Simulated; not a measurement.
What does this script print? It uses an electronic-structure code through its Python package.

`ch5nosesi.xyz`
```text
10

N    -1.80050   -0.09980    0.27220
Si   -0.20300   -0.41130    0.85500
C     0.96010   -0.34090   -0.56150
O     0.93990   -1.09270   -1.49570
Se    2.43400    0.91770   -0.54210
H    -2.06090   -0.74370   -0.48230
H    -1.77990    0.87840   -0.20700
H    -0.13330   -1.73250    1.45120
H     0.18090    0.60560    1.91130
H     1.54580    1.96800   -1.19800
```

Script `run_opt.py`:
```python
"""Relax the CH5NOSeSi molecule."""

from dataclasses import dataclass
import itertools

import dft as az
from ase.data import atomic_numbers, covalent_radii
import numpy as np


@dataclass(frozen=True)
class RunConfig:
    basis: str = "def2-SVP"
    functional: str = "PBE0"


cfg = RunConfig()

ch5nosesi = az.Crystal.molecule_from_extxyz("ch5nosesi.xyz")

calc = (
    ch5nosesi.calculation()
    .basis(gaussian=cfg.basis)
    .functional(cfg.functional)
    .accuracy("medium")
    .scf(lower_state_search="light")
)
symbols = [site.symbol for site in ch5nosesi.cartesian_sites]
start = np.array([site.position_ang for site in ch5nosesi.cartesian_sites], dtype=float)
def progress(event):
    if event["event"] == "relax_step":
        row = event["data"]
        print(f"step {row['step']:3d}  E = {row['lagrangian_ev']:.6f} eV  largest force component {row['allowed_force_max_ev_ang']:.4f} eV/A")


summary = calc.relax(force_tolerance=0.005).session().plan().execute(on_event=progress).report
end = np.array(summary["positions_ang"])

print("reference energy %16.6f eV" % summary["reference_energy_ev"])
print("total energy     %16.6f eV" % summary["free_energy_ev"])
print("occupied orbitals outside the frozen core (up, down):", summary["n_occupied"], " frozen:", summary["n_frozen"], " virtual:", summary["n_virtual"])

# pairs closer than 1.2 times the sum of covalent radii, before or after
radius = [covalent_radii[atomic_numbers[s]] for s in symbols]
span = lambda where, i, j: np.linalg.norm(where[i] - where[j])
bonded = [(i, j) for i, j in itertools.combinations(range(len(symbols)), 2) if min(span(start, i, j), span(end, i, j)) < 1.2 * (radius[i] + radius[j])]
print("pair        before    after (A)")
for i, j in bonded:
    print(f"{symbols[i]}{i}-{symbols[j]}{j}".ljust(10), f"{span(start, i, j):8.4f} {span(end, i, j):8.4f}")

charges = summary["charge_distribution"]
dipole = np.array(charges["dipole_moment_e_ang"]) * 4.803205
print("dipole (D): {:.3f} {:.3f} {:.3f}, length {:.3f}".format(*dipole, np.linalg.norm(dipole)))
print("atom  Mulliken   Lowdin")
for symbol, m, l in zip(symbols, charges["mulliken_charges_e"], charges["lowdin_charges_e"]):
    print(f"{symbol:4s} {m:9.3f} {l:8.3f}")
with open("ch5nosesi_opt.xyz", "w") as handle:
    handle.write(f"{len(symbols)}\nrelaxed CH5NOSeSi\n")
    handle.writelines(f"{s:2s} {x:11.6f} {y:11.6f} {z:11.6f}\n" for s, (x, y, z) in zip(symbols, end))
```

```console
$ python run_opt.py
step   1  E = -77851.957701 eV  largest force component 2.2574 eV/A
step   2  E = -77852.288746 eV  largest force component 2.0468 eV/A
step   3  E = -77852.360100 eV  largest force component 2.0323 eV/A
step   4  E = -77852.413467 eV  largest force component 1.1714 eV/A
step   5  E = -77852.503108 eV  largest force component 0.2675 eV/A
step   6  E = -77852.559145 eV  largest force component 0.8357 eV/A
step   7  E = -77852.618759 eV  largest force component 0.9628 eV/A
step   8  E = -77852.715953 eV  largest force component 0.4905 eV/A
step   9  E = -77852.767824 eV  largest force component 0.2090 eV/A
step  10  E = -77852.734530 eV  largest force component 1.2070 eV/A
step  11  E = -77852.787494 eV  largest force component 0.2050 eV/A
step  12  E = -77852.796416 eV  largest force component 0.1067 eV/A
step  13  E = -77852.800618 eV  largest force component 0.0564 eV/A
step  14  E = -77852.803015 eV  largest force component 0.2751 eV/A
step  15  E = -77852.803961 eV  largest force component 0.1157 eV/A
step  16  E = -77852.801977 eV  largest force component 0.4888 eV/A
step  17  E = -77852.806266 eV  largest force component 0.0597 eV/A
step  18  E = -77852.808219 eV  largest force component 0.0449 eV/A
step  19  E = -77852.807799 eV  largest force component 0.4340 eV/A
step  20  E = -77852.810164 eV  largest force component 0.0814 eV/A
step  21  E = -77852.812309 eV  largest force component 0.0820 eV/A
step  22  E = -77852.812726 eV  largest force component 0.3198 eV/A
step  23  E = -77852.814096 eV  largest force component 0.2150 eV/A
step  24  E = -77852.817233 eV  largest force component 0.0869 eV/A
step  25  E = -77852.819065 eV  largest force component 0.0916 eV/A
step  26  E = -77852.819893 eV  largest force component 0.2822 eV/A
step  27  E = -77852.820819 eV  largest force component 0.1089 eV/A
step  28  E = -77852.821921 eV  largest force component 0.0410 eV/A
step  29  E = -77852.822753 eV  largest force component 0.2686 eV/A
step  30  E = -77852.822905 eV  largest force component 0.2326 eV/A
step  31  E = -77852.824044 eV  largest force component 0.0638 eV/A
step  32  E = -77852.824531 eV  largest force component 0.0422 eV/A
step  33  E = -77852.825124 eV  largest force component 0.1197 eV/A
step  34  E = -77852.825343 eV  largest force component 0.1099 eV/A
step  35  E = -77852.825674 eV  largest force component 0.0626 eV/A
step  36  E = -77852.825994 eV  largest force component 0.0395 eV/A
step  37  E = -77852.826125 eV  largest force component 0.0378 eV/A
step  38  E = -77852.826310 eV  largest force component 0.0179 eV/A
step  39  E = -77852.826381 eV  largest force component 0.0158 eV/A
step  40  E = -77852.826054 eV  largest force component 0.0806 eV/A
step  41  E = -77852.826415 eV  largest force component 0.0082 eV/A
step  42  E = -77852.826421 eV  largest force component 0.0078 eV/A
step  43  E = -77852.826424 eV  largest force component 0.0042 eV/A
reference energy    -77852.826448 eV
total energy        -77852.826448 eV
occupied orbitals outside the frozen core (up, down): [37, 37]  frozen: 0  virtual: [80, 80]
pair        before    after (A)
N0-Si1       1.7288   1.7172
N0-H5        1.0255   1.0143
N0-H6        1.0895   1.0143
Si1-C2       1.8342   1.9421
Si1-H7       1.4512   1.4918
Si1-H8       1.5157   1.4917
C2-O3        1.1993   1.1966
C2-Se4       1.9383   1.9761
Se4-H9       1.5239   1.4734
dipole (D): -1.784 0.057 1.693, length 2.460
atom  Mulliken   Lowdin
N       -0.395    0.032
Si       0.499    0.247
C       -0.105   -0.352
O       -0.207    0.052
Se      -0.041    0.146
H        0.151    0.015
H        0.151    0.015
H       -0.053   -0.068
H       -0.054   -0.068
H        0.055   -0.019
```

File `ch5nosesi_opt.xyz` afterwards:
```text
10
relaxed CH5NOSeSi
N    -1.893553   -0.421542    0.270983
Si   -0.276515    0.086654    0.546295
C     0.887393   -0.082065   -0.999266
O     0.526615   -0.503812   -2.059328
Se    2.764977    0.486694   -0.762129
H    -2.093407   -1.408794    0.151592
H    -2.500636    0.138548   -0.317660
H     0.344076   -0.752306    1.612305
H    -0.255522    1.532541    0.912658
H     2.579672    0.872882    0.647650
```

The settings weren't tested for convergence. The end point is the stationary point reached from this start; no frequency run checks that it is a minimum, and the basis set is modest. The Löwdin charges here are taken after orthogonalising the functions within each atom; they differ from plain Löwdin charges, and their signs can be unphysical. Timing: 5.6 min on 1 thread of Arm Neoverse V1, on a shared host, peak memory 0.37 GiB.

(Lines on the test bed's own set-up are left out of the output.)
